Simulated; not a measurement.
**NaGaB: from a guess to a relaxed structure**

Where does this trial cell of NaGaB go when cell and atoms are let free?

Method: DFT PBE, scalar-relativistic, plane waves, PAW.

1 further run of the same task is left out (it didn't finish). Runs told in other sessions of the task aren't counted.

### 1 The system as given

Symmetry: P-6m2, No. 187, hexagonal system. The conventional cell has a = 3.480 Å, b = 3.480 Å, c = 4.601 Å, α = 90.00°, β = 90.00°, γ = 120.00°. Around Na (site symmetry -6m2) lie 2 Ga at 2.30 Å. Ga (site symmetry -6m2) is surrounded by 3 B at 2.01 Å and 2 Na at 2.30 Å. Around B (site symmetry -6m2) lie 3 Ga at 2.01 Å.

Structure file:

```
CELL_PARAMETERS angstrom
3.48002 0.00000 0.00000
-1.74001 3.01378 0.00000
0.00000 0.00000 4.60142
ATOMIC_POSITIONS crystal
Na 0.33333 0.66667 0.00000
Ga 0.33333 0.66667 0.50000
B 0.66667 0.33333 0.50000
```

A structure generator made this guess: random cell by space group and Wyckoff sites (P-6m2, No. 187). Lengths come from tabulated atomic sizes and are only a guess.

### 2 A first look at the guess

input.yaml reads:

```yaml
crystal:
  lattice:
    - [3.4800161, 0.0, 0.0]
    - [-1.74000805, 3.01378235, 0.0]
    - [0.0, 0.0, 4.60142294]
  atoms:
    - { symbol: Na, position: [0.33333333, 0.66666667, 0.0] }
    - { symbol: Ga, position: [0.33333333, 0.66666667, 0.5] }
    - { symbol: B, position: [0.66666667, 0.33333333, 0.5] }
basis:
  ecutwfc: 420
kpoints:
  mp_grid: { grid: [6, 6, 4] }
hamiltonian:
  xc: pbe
scf:
  occupations: { method: gaussian, width: 0.1 }
  lower_state_search: "off"
output:
  forces: true
  stress: true
  eigenvalues: true
```

Started as:

```
dft run input.yaml --threads 1 --pin off --max-ram 2560MiB --backend cpu --events-out ev --progress --plain --runs-dir out
```

Standard output (excerpt; [...] marks lines left out):

```text
Warning: RAYON_NUM_THREADS=1 ignored (pool sized by the plan → 1); use --threads N
[...]
Pseudopotentials: kind: paw
Pseudopotential: Na, paw, valence charge 9, recommended cutoff 420 eV (normal), Na.paw
Pseudopotential: Ga, paw, valence charge 13, recommended cutoff 420 eV (normal), Ga.paw
Pseudopotential: B, paw, valence charge 3, recommended cutoff 420 eV (normal), B.paw
Functional definition: PBE
[...]
Crystal: 3 atoms, lattice volume = 48.260 Å³
Basis set: ecut = 420 eV, 945 PW (Γ), exchange–correlation on 48×48×64 points (8 copies of the dense FFT grid, shifted against one another)
Bands: 17, of which v1, the nominal top of the filled ones, is band 13 counted from 1 (12 counted from 0)
Symmetry: 12 space group operations
Space group: P-6m2 (ITA 187), of the structure as read, at distance tolerance 3.6e-5 Å
k-points: 21 of 144 (time reversal used)
[...]
SCF iter   1: F=—  HF=-5422.700333 eV  |F-HF|=—  |Δ(HF+E_count)|=         —  Δρ=5.43e-3  dr2=2.10e-2  ethr=1.77e-3  ⟨swp⟩=5.6  Hψ=1795  notcnv=0
[...]
SCF iter   8: F=-5422.694004 eV  HF=-5422.694004 eV  |F-HF|=3.44e-9  |Δ(HF+E_count)|=   1.37e-7  Δρ=3.30e-6  dr2=2.94e-9  ethr=4.00e-10  ⟨swp⟩=6.8  Hψ=1588  notcnv=0
[...]
SCF converged after 8 iterations
Free energy (F): -5422.694004 eV
[...]
E sigma→0 (E₀):  -5422.687773 eV
Entropy (-TS):   -0.012462 eV (-4.154 meV/atom)
Fermi energy:    6.232308 eV
[...]
--- Forces (eV/Å), atoms counted from 1 ---
  atom   1  Na     0.00000000     0.00000000     0.00000000
  atom   2  Ga     0.00000000     0.00000000     0.00000000
  atom   3  B      0.00000000    -0.00000000     0.00000000
[...]
--- Stress (GPa, compression-positive) ---
        8.761711       0.000000       0.000000
        0.000000       8.761711       0.000000
        0.000000       0.000000      32.129270
  P = ⅓ Tr σ = 16.5509 GPa (165.509 kbar)
--- Band table (eV; the first three rows and the last of 21) ---
  k-point 0: bands = ["-46.2103", "-18.3071", "-18.0570", "-18.0570", "-8.1062", "-7.8424", "-7.8424", "-7.8156", "-7.8156", "-3.6636", "4.3462", "7.8607", "7.9817", "7.9817", "12.6642", "13.9239", "13.9239"]
[...]
```

Wall time 5.2 s (1 thread of Intel Xeon at 2.50GHz (Skylake/Cascade Lake), shared host); peak memory 0.33 GiB.

From the probe: pressure 16.6 GPa, largest force 0.00 eV/Å, gap on this mesh none (metal). A cheap, loose relaxation comes first.

### 3 A loose first relaxation

Changes to input.yaml since step 2:

```diff
@@ -22 +22,6 @@
   eigenvalues: true
+relax:
+  adjacent_minimum: "off"
+  f_tol: 0.04
+  max_steps: 70
+  cell: { stress_tol: 0.4 }
```

Started as:

```
dft run input.yaml --threads 1 --pin off --max-ram 2560MiB --backend cpu --events-out ev --progress --plain --runs-dir out
```

Standard output:

```text
Warning: RAYON_NUM_THREADS=1 ignored (pool sized by the plan → 1); use --threads N
Engine: dft, x86_64-unknown-linux-gnu
[... 5 set-up lines as earlier in the session ...]
  parameter kappa = 0.804
  parameter beta = 0.06672455060314922
  exchange = pbe_x(kappa = kappa, mu = beta*pi^2/3)
  correlation = pbe_c(beta = beta)
Crystal: 3 atoms, lattice volume = 48.260 Å³
Basis set: ecut = 420 eV, 945 PW (Γ), exchange–correlation on 48×48×64 points (8 copies of the dense FFT grid, shifted against one another)
Bands: 17, of which v1, the nominal top of the filled ones, is band 13 counted from 1 (12 counted from 0)
[... 2 set-up lines as earlier in the session ...]
k-points: 21 of 144 (time reversal used)
Non-local potential: Na, projectors of the file, l = 0: 3, l = 1: 2, l = 2: 1
Non-local potential: Ga, projectors of the file, l = 0: 2, l = 1: 2, l = 2: 3, l = 3: 1
Non-local potential: B, projectors of the file, l = 0: 2, l = 1: 2, l = 2: 1
PAW form: soft (Blöchl's): semilocal exchange-correlation on the pseudo side does not see the compensation charge
PAW one-centre angular grid: Na, 110 points (default); XC on 64 Gauss nodes
PAW one-centre angular grid: Ga, 590 points (default); XC on 64 Gauss nodes
PAW one-centre angular grid: B, 110 points (default); XC on 64 Gauss nodes
Initial density: superposition of atomic densities (neutral atoms: chi_scale 0, normalization atom), corrected by the library's trained network
Initial wavefunctions: pseudopotential atomic-orbital guess
Functional: x = pbe(κ = 0.804, μ = 0.2195149727645171), c = pbe(β = 0.06672455060314922)
SCF iter   1: F=—  HF=-5422.700329 eV  |F-HF|=—  |Δ(HF+E_count)|=         —  Δρ=5.43e-3  dr2=2.10e-2  ethr=1.77e-3  ⟨swp⟩=5.5  Hψ=1779  notcnv=0
preconditioner: auto → LDOS  [metal: Δε(μ)=0.019 eV  Ē_g=19.016 eV  σ=0.100 eV  W_gap=0.11  n_scr=8 (ndim 8)  ℏωp=25.6 eV  f_vac=0.046  D(μ)=2.46/eV (n_scr^D=22)  β→1.0]
SCF iter   2: F=—  HF=-5422.694966 eV  |F-HF|=—  |Δ(HF+E_count)|=   5.36e-3  Δρ=2.93e-3  dr2=2.35e-3  ethr=8.40e-5  ⟨swp⟩=3.0  Hψ=837  notcnv=0  defer=13
SCF iter   3: F=—  HF=-5422.695329 eV  |F-HF|=—  |Δ(HF+E_count)|=   3.63e-4  Δρ=2.24e-3  dr2=1.69e-3  ethr=9.40e-6  ⟨swp⟩=2.0  Hψ=645  notcnv=0  defer=13
SCF iter   4: F=—  HF=-5422.694090 eV  |F-HF|=—  |Δ(HF+E_count)|=   1.24e-3  Δρ=7.24e-4  dr2=2.18e-4  ethr=6.77e-6  ⟨swp⟩=2.0  Hψ=510  notcnv=0  defer=13
SCF iter   5: F=—  HF=-5422.694105 eV  |F-HF|=—  |Δ(HF+E_count)|=   1.56e-5  Δρ=3.61e-4  dr2=5.57e-5  ethr=8.72e-7  ⟨swp⟩=2.4  Hψ=577  notcnv=0  defer=13
SCF iter   6: F=—  HF=-5422.694004 eV  |F-HF|=—  |Δ(HF+E_count)|=   1.01e-4  Δρ=1.27e-4  dr2=7.62e-6  ethr=2.23e-7  ⟨swp⟩=2.0  Hψ=582  notcnv=0  defer=13
SCF iter   7: F=—  HF=-5422.694004 eV  |F-HF|=—  |Δ(HF+E_count)|=   4.80e-8  Δρ=2.12e-5  dr2=2.58e-7  ethr=3.05e-8  ⟨swp⟩=2.0  Hψ=412  notcnv=0  defer=13
SCF iter   8: F=-5422.694004 eV  HF=-5422.694004 eV  |F-HF|=3.49e-9  |Δ(HF+E_count)|=   1.37e-7  Δρ=3.29e-6  dr2=2.93e-9  ethr=4.00e-10  ⟨swp⟩=6.8  Hψ=1596  notcnv=0
SCF 1 converged in 8 iterations: F = -5422.694004 eV  dr2 = 2.93e-9
relax step   1: F+E_penalty+E_count = -5422.69400425 eV  Δ(F+E_penalty+E_count) = +0.000e0 eV  max|allowed force component| = 2.467e-17 eV/Å  Δτ_max = 0.0000 Å  P = +16.551 GPa  Ω = 48.260 Å³  (8 SCF iters, dr2 threshold 1.00e-7 eV, accepted)
Crystal: 3 atoms, lattice volume = 52.123 Å³
Basis set: ecut = 420 eV, 995 PW (Γ), exchange–correlation on 48×48×64 points (8 copies of the dense FFT grid, shifted against one another)
Initial density: handed on by an earlier stage of this run
Initial wavefunctions: those handed on with the density
iter 1 solved again at ethr=1.89e-4 eV; its pass at ethr=3.10e-3 eV (dr2=4.73e-2 eV) is discarded
SCF iter   1: F=—  HF=-5423.149515 eV  |F-HF|=—  |Δ(HF+E_count)|=         —  Δρ=6.65e-3  dr2=4.76e-2  ethr=1.89e-4  ⟨swp⟩=1.1  Hψ=2226  notcnv=0
preconditioner: auto → LDOS  [metal: Δε(μ)=0.081 eV  Ē_g=18.646 eV  σ=0.100 eV  W_gap=0.41  n_scr=8 (ndim 8)  ℏωp=24.7 eV  f_vac=0.058  D(μ)=2.03/eV (n_scr^D=22)  β→1.0]
SCF iter   2: F=—  HF=-5423.135736 eV  |F-HF|=—  |Δ(HF+E_count)|=   1.38e-2  Δρ=3.23e-3  dr2=3.32e-3  ethr=1.89e-4  ⟨swp⟩=2.4  Hψ=612  notcnv=0
SCF iter   3: F=—  HF=-5423.138385 eV  |F-HF|=—  |Δ(HF+E_count)|=   2.65e-3  Δρ=3.31e-3  dr2=4.03e-3  ethr=1.33e-5  ⟨swp⟩=2.0  Hψ=622  notcnv=0
SCF iter   4: F=—  HF=-5423.135290 eV  |F-HF|=—  |Δ(HF+E_count)|=   3.10e-3  Δρ=8.17e-4  dr2=3.44e-4  ethr=1.33e-5  ⟨swp⟩=2.0  Hψ=531  notcnv=0
SCF iter   5: F=—  HF=-5423.135252 eV  |F-HF|=—  |Δ(HF+E_count)|=   3.79e-5  Δρ=1.92e-4  dr2=1.88e-5  ethr=1.38e-6  ⟨swp⟩=2.4  Hψ=467  notcnv=0
SCF iter   6: F=—  HF=-5423.135309 eV  |F-HF|=—  |Δ(HF+E_count)|=   5.64e-5  Δρ=4.89e-5  dr2=6.97e-7  ethr=7.52e-8  ⟨swp⟩=2.0  Hψ=595  notcnv=0
SCF iter   7: F=-5423.135308 eV  HF=-5423.135309 eV  |F-HF|=2.97e-8  |Δ(HF+E_count)|=   7.55e-8  Δρ=1.71e-5  dr2=7.89e-8  ethr=1.20e-9  ⟨swp⟩=6.7  Hψ=1733  notcnv=0
SCF 2 converged in 7 iterations: F = -5423.135308 eV  dr2 = 7.89e-8
relax step   2: F+E_penalty+E_count = -5423.13530849 eV  Δ(F+E_penalty+E_count) = -4.413e-1 eV  max|allowed force component| = 3.762e-16 eV/Å  Δτ_max = 0.0000 Å  P = +9.847 GPa  Ω = 52.123 Å³  energy of the carried Pulay correction = -1.627e-3 eV  (7 SCF iters, dr2 threshold 3.00e-7 eV, accepted)
Crystal: 3 atoms, lattice volume = 55.916 Å³
Basis set: ecut = 420 eV, 1079 PW (Γ), exchange–correlation on 48×48×64 points (8 copies of the dense FFT grid, shifted against one another)
iter 1 solved again at ethr=1.25e-4 eV; its pass at ethr=3.10e-3 eV (dr2=3.13e-2 eV) is discarded
SCF iter   1: F=—  HF=-5423.402729 eV  |F-HF|=—  |Δ(HF+E_count)|=         —  Δρ=5.19e-3  dr2=3.14e-2  ethr=1.25e-4  ⟨swp⟩=1.2  Hψ=2402  notcnv=0
preconditioner: auto → LDOS  [metal: Δε(μ)=0.086 eV  Ē_g=14.434 eV  σ=0.100 eV  W_gap=0.43  n_scr=20 (ndim 8)  ℏωp=20.5 eV  f_vac=0.065  D(μ)=2.00/eV (n_scr^D=22)  β→1.0]
SCF iter   2: F=—  HF=-5423.393729 eV  |F-HF|=—  |Δ(HF+E_count)|=   9.00e-3  Δρ=2.32e-3  dr2=1.77e-3  ethr=1.25e-4  ⟨swp⟩=2.1  Hψ=504  notcnv=0
SCF iter   3: F=—  HF=-5423.395189 eV  |F-HF|=—  |Δ(HF+E_count)|=   1.46e-3  Δρ=2.15e-3  dr2=1.91e-3  ethr=7.08e-6  ⟨swp⟩=3.1  Hψ=659  notcnv=0
SCF iter   4: F=—  HF=-5423.393724 eV  |F-HF|=—  |Δ(HF+E_count)|=   1.47e-3  Δρ=6.27e-4  dr2=2.07e-4  ethr=7.08e-6  ⟨swp⟩=2.0  Hψ=527  notcnv=0
SCF iter   5: F=—  HF=-5423.393892 eV  |F-HF|=—  |Δ(HF+E_count)|=   1.68e-4  Δρ=1.54e-4  dr2=1.05e-5  ethr=8.29e-7  ⟨swp⟩=2.7  Hψ=569  notcnv=0
SCF iter   6: F=—  HF=-5423.393893 eV  |F-HF|=—  |Δ(HF+E_count)|=   3.22e-7  Δρ=7.26e-5  dr2=1.51e-6  ethr=4.20e-8  ⟨swp⟩=2.0  Hψ=616  notcnv=0
SCF iter   7: F=-5423.393892 eV  HF=-5423.393892 eV  |F-HF|=2.88e-8  |Δ(HF+E_count)|=   8.26e-7  Δρ=1.20e-5  dr2=6.36e-8  ethr=1.20e-9  ⟨swp⟩=7.0  Hψ=1908  notcnv=0
SCF 3 converged in 7 iterations: F = -5423.393892 eV  dr2 = 6.36e-8
relax step   3: F+E_penalty+E_count = -5423.39389198 eV  Δ(F+E_penalty+E_count) = -2.586e-1 eV  max|allowed force component| = 1.172e-16 eV/Å  Δτ_max = 0.0000 Å  P = +5.159 GPa  Ω = 55.916 Å³  energy of the carried Pulay correction = -3.096e-3 eV  (7 SCF iters, dr2 threshold 3.00e-7 eV, accepted)
[... 12 lines left out ...]
relax step   4: F+E_penalty+E_count = -5423.51795653 eV  Δ(F+E_penalty+E_count) = -1.241e-1 eV  max|allowed force component| = 6.014e-17 eV/Å  Δτ_max = 0.0000 Å  P = +1.796 GPa  Ω = 59.589 Å³  energy of the carried Pulay correction = -4.408e-3 eV  (7 SCF iters, dr2 threshold 3.00e-7 eV, accepted)
[... 12 lines left out ...]
relax step   5: F+E_penalty+E_count = -5423.54062890 eV  Δ(F+E_penalty+E_count) = -2.267e-2 eV  max|allowed force component| = 2.421e-16 eV/Å  Δτ_max = 0.0000 Å  P = +0.109 GPa  Ω = 62.053 Å³  energy of the carried Pulay correction = -5.210e-3 eV  (7 SCF iters, dr2 threshold 3.00e-7 eV, accepted)
[... 9 lines left out ...]
relax step   6: F+E_penalty+E_count = -5423.54188874 eV  Δ(F+E_penalty+E_count) = -1.260e-3 eV  max|allowed force component| = 2.405e-16 eV/Å  Δτ_max = 0.0000 Å  P = -0.035 GPa  Ω = 62.083 Å³  energy of the carried Pulay correction = -5.236e-3 eV  (5 SCF iters, dr2 threshold 3.00e-7 eV, accepted)
[... 13 lines left out ...]
relax step   7: F+E_penalty+E_count = -5423.57142479 eV  Δ(F+E_penalty+E_count) = -2.954e-2 eV  max|allowed force component| = 2.390e-16 eV/Å  Δτ_max = 0.0000 Å  P = +0.659 GPa  Ω = 62.083 Å³  stress off target by 1.41e0 GPa  SCF on the basis re-selected at this cell (its energy is not comparable with the rows above)  (8 SCF iters)
[... 12 lines left out ...]
relax step   8: F+E_penalty+E_count = -5423.57549720 eV  Δ(F+E_penalty+E_count) = -4.072e-3 eV  max|allowed force component| = 2.483e-16 eV/Å  Δτ_max = 0.0000 Å  P = +0.161 GPa  Ω = 63.061 Å³  energy of the carried Pulay correction = -3.097e-4 eV  (6 SCF iters, dr2 threshold 3.00e-7 eV, accepted)
[... 11 lines left out ...]
relax step   9: F+E_penalty+E_count = -5423.57577403 eV  Δ(F+E_penalty+E_count) = -2.768e-4 eV  max|allowed force component| = 2.344e-16 eV/Å  Δτ_max = 0.0000 Å  P = -0.091 GPa  Ω = 63.660 Å³  energy of the carried Pulay correction = -5.174e-4 eV  (6 SCF iters, dr2 threshold 3.00e-7 eV, accepted)
iter 1 solved again at ethr=3.52e-7 eV; its pass at ethr=3.10e-3 eV (dr2=8.79e-5 eV) is discarded
SCF iter   1: F=—  HF=-5423.574440 eV  |F-HF|=—  |Δ(HF+E_count)|=         —  Δρ=3.33e-4  dr2=6.71e-6  ethr=3.52e-7  ⟨swp⟩=2.2  Hψ=2532  notcnv=0
preconditioner: auto → LDOS  [metal: Δε(μ)=0.040 eV  Ē_g=13.795 eV  σ=0.100 eV  W_gap=0.22  n_scr=22 (ndim 8)  ℏωp=19.2 eV  f_vac=0.058  D(μ)=2.27/eV (n_scr^D=22)  β→1.0]
SCF iter   2: F=—  HF=-5423.576292 eV  |F-HF|=—  |Δ(HF+E_count)|=   1.85e-3  Δρ=3.77e-5  dr2=3.12e-6  ethr=2.68e-8  ⟨swp⟩=2.5  Hψ=577  notcnv=0
SCF iter   3: F=—  HF=-5423.576280 eV  |F-HF|=—  |Δ(HF+E_count)|=   1.16e-5  Δρ=2.46e-5  dr2=7.53e-7  ethr=1.25e-8  ⟨swp⟩=2.0  Hψ=483  notcnv=0
SCF iter   4: F=—  HF=-5423.576290 eV  |F-HF|=—  |Δ(HF+E_count)|=   9.65e-6  Δρ=1.68e-5  dr2=2.38e-7  ethr=3.01e-9  ⟨swp⟩=2.0  Hψ=512  notcnv=0
SCF iter   5: F=—  HF=-5423.576290 eV  |F-HF|=—  |Δ(HF+E_count)|=   4.65e-7  Δρ=2.07e-6  dr2=5.48e-9  ethr=9.51e-10  ⟨swp⟩=2.0  Hψ=533  notcnv=0
SCF iter   6: F=-5423.576290 eV  HF=-5423.576290 eV  |F-HF|=2.07e-10  |Δ(HF+E_count)|=  5.27e-10  Δρ=9.25e-7  dr2=4.63e-10  ethr=7.68e-12  ⟨swp⟩=4.0  Hψ=1164  notcnv=0
SCF 10 converged in 6 iterations: F = -5423.576290 eV  dr2 = 4.63e-10
relax step  10: F+E_penalty+E_count = -5423.57629009 eV  Δ(F+E_penalty+E_count) = -5.161e-4 eV  max|allowed force component| = 3.331e-16 eV/Å  Δτ_max = 0.0000 Å  P = -0.098 GPa  Ω = 63.660 Å³  stress off target by 1.32e-1 GPa  SCF on the basis re-selected at this cell (its energy is not comparable with the rows above)  (6 SCF iters)
basis re-selected at this cell: Δ(F+E_penalty+E_count) = -5.161e-4 eV, ΔP = -0.007 GPa vs the last step (what re-selecting the basis moved, of the pressure what is left beyond the Pulay correction that the steps carried, after the strain that the cell walked since its last selection, with what the two solves' SCF thresholds leave and, on support functions, any second-order correction that the steps lacked; it is no measure of the basis error at this ecutwfc). This SCF's stress stands 1.32e-1 GPa from its target on what of the cell is left free (relax.cell.stress_tol is 4.00e-1 GPa) and its largest allowed force component is 3.33e-16 eV/Å (relax.f_tol is 4.00e-2 eV/Å): within both
SCF converged after 6 iterations
Free energy (F): -5423.576290 eV
Harris-Foulkes:  -5423.576290 eV  (|F-HF|=2.07e-10)
Internal energy: -5423.564944 eV  (E = F + TS)
E sigma→0 (E₀):  -5423.570617 eV
Entropy (-TS):   -0.011346 eV (-3.782 meV/atom)
Fermi energy:    4.160627 eV
--- Per-component energies (eV) ---
  E_band       = -313.530148
  E_kinetic    = 278.455992
  E_local      = -3676.397072  (includes V_loc(G=0)·N_el)
  E_nonlocal   = 549.561932
  E_hartree    = 1562.669105
  E_xc         = -138.474032
  E_vxc        = -143.799393  (∫ρ·V_xc dr)
  E_paw        = -2326.425913  (= ΣΔE_a)
  E_vpaw       = -446.689336  (= ΣTr[D̂ρ^β])
  E_aug_tail   = -0.000148  (compensation charges beyond the density's cutoff)
  E_ewald      = -1672.954807
  E_smearing   = -0.011346  (= −TS)
  E_closure    = -0.000000  (closes the sum)
  Σ components = -5423.576290   (vs F -5423.576290, Δ=0.00e0)
--- Forces (eV/Å), atoms counted from 1 ---
  atom   1  Na     0.00000000     0.00000000     0.00000000
  atom   2  Ga     0.00000000    -0.00000000     0.00000000
  atom   3  B      0.00000000     0.00000000     0.00000000
  max |Σ_I F_I| component: 3.33e-16 eV/Å
--- Stress (GPa, compression-positive) ---
       -0.080312       0.000000       0.000000
        0.000000      -0.080312       0.000000
        0.000000       0.000000      -0.132133
  P = ⅓ Tr σ = -0.0976 GPa (-0.976 kbar)
--- Band table (eV; the first three rows and the last of 21) ---
  k-point 0: bands = ["-48.6826", "-20.5947", "-20.5947", "-20.5940", "-9.8715", "-9.6959", "-9.6959", "-9.6934", "-9.6934", "-4.9757", "2.0265", "4.1159", "5.6715", "5.6715", "9.3308", "11.4579", "11.4579"]
  k-point 1: bands = ["-48.6826", "-20.5949", "-20.5947", "-20.5947", "-9.8696", "-9.6959", "-9.6959", "-9.6932", "-9.6932", "-4.9192", "1.2451", "5.5296", "5.6758", "5.6758", "9.2963", "11.2866", "11.5050"]
  k-point 2: bands = ["-48.6826", "-20.5958", "-20.5947", "-20.5947", "-9.8678", "-9.6959", "-9.6959", "-9.6931", "-9.6931", "-4.8597", "0.7538", "5.6799", "5.6799", "7.2728", "8.7797", "10.6677", "11.5552"]
  k-point 20: bands = ["-48.6806", "-20.6185", "-20.6183", "-20.5900", "-9.8016", "-9.7240", "-9.7123", "-9.6847", "-9.6177", "-1.1525", "-1.1091", "1.5626", "4.6797", "5.4801", "7.1924", "10.4899", "11.5557"]
--- Relaxed structure (8 steps of the walk, 8 accepted, 2 SCFs on fresh bases) ---
  F+E_penalty+E_count = -5423.57629009 eV   max|allowed force component| = 3.331e-16 eV/Å   (the final SCF, on the basis selected at the relaxed cell)
  cell:  # Å, volume = 63.6603 Å³
    - [3.639186922710959, 1.96361058864693e-33, 0.0]
    - [-1.8195934613554794, 3.151628324187807, 0.0]
    - [0.0, 0.0, 5.550463824424384]
  atoms:
    - { symbol: Na, position: [0.33333333333333337, 0.6666666666666667, 0.0] }
    - { symbol: Ga, position: [0.33333333333333337, 0.6666666666666667, 0.5] }
    - { symbol: B, position: [0.6666666666666666, 0.33333333333333326, 0.5] }
```

Run time: 46 s. Hardware: 1 thread of Intel Xeon at 2.50GHz (Skylake/Cascade Lake), shared host; peak memory 0.37 GiB.

Relaxation path:

```
step  E - E(step 1) (eV/cell)  largest force component (eV/Å)  pressure (GPa)  volume (Å³)
   1                   0.0000                          0.0000           16.55        48.26
   2                  -0.4413                          0.0000            9.85        52.12
   3                  -0.6999                          0.0000            5.16        55.92
   4                  -0.8240                          0.0000            1.80        59.59
   5                  -0.8466                          0.0000            0.11        62.05
   6                  -0.8479                          0.0000           -0.03        62.08
   7                  -0.8774                          0.0000            0.66        62.08
   8                  -0.8815                          0.0000            0.16        63.06
   9                  -0.8818                          0.0000           -0.09        63.66
  10                  -0.8823                          0.0000           -0.10        63.66
```

Step 1 is the start. Steps 7, 10 each repeat the geometry before them on a plane-wave basis chosen anew, so the energy can jump there without any move.

|  | before | after | change |
| --- | --- | --- | --- |
| a (Å) | 3.480 | 3.639 | +4.6 % |
| b (Å) | 3.480 | 3.639 | +4.6 % |
| c (Å) | 4.601 | 5.550 | +20.6 % |
| volume (Å³/atom) | 16.09 | 21.22 | +31.9 % |
| shortest distance (Å) | 2.009 | 2.101 | +4.6 % |
| space group (0.01 Å) | P-6m2 | P-6m2 | same |

The run keeps the 12 symmetry operations of the start, so it could not have lowered the symmetry.

(Continued in part 2 of 2.)
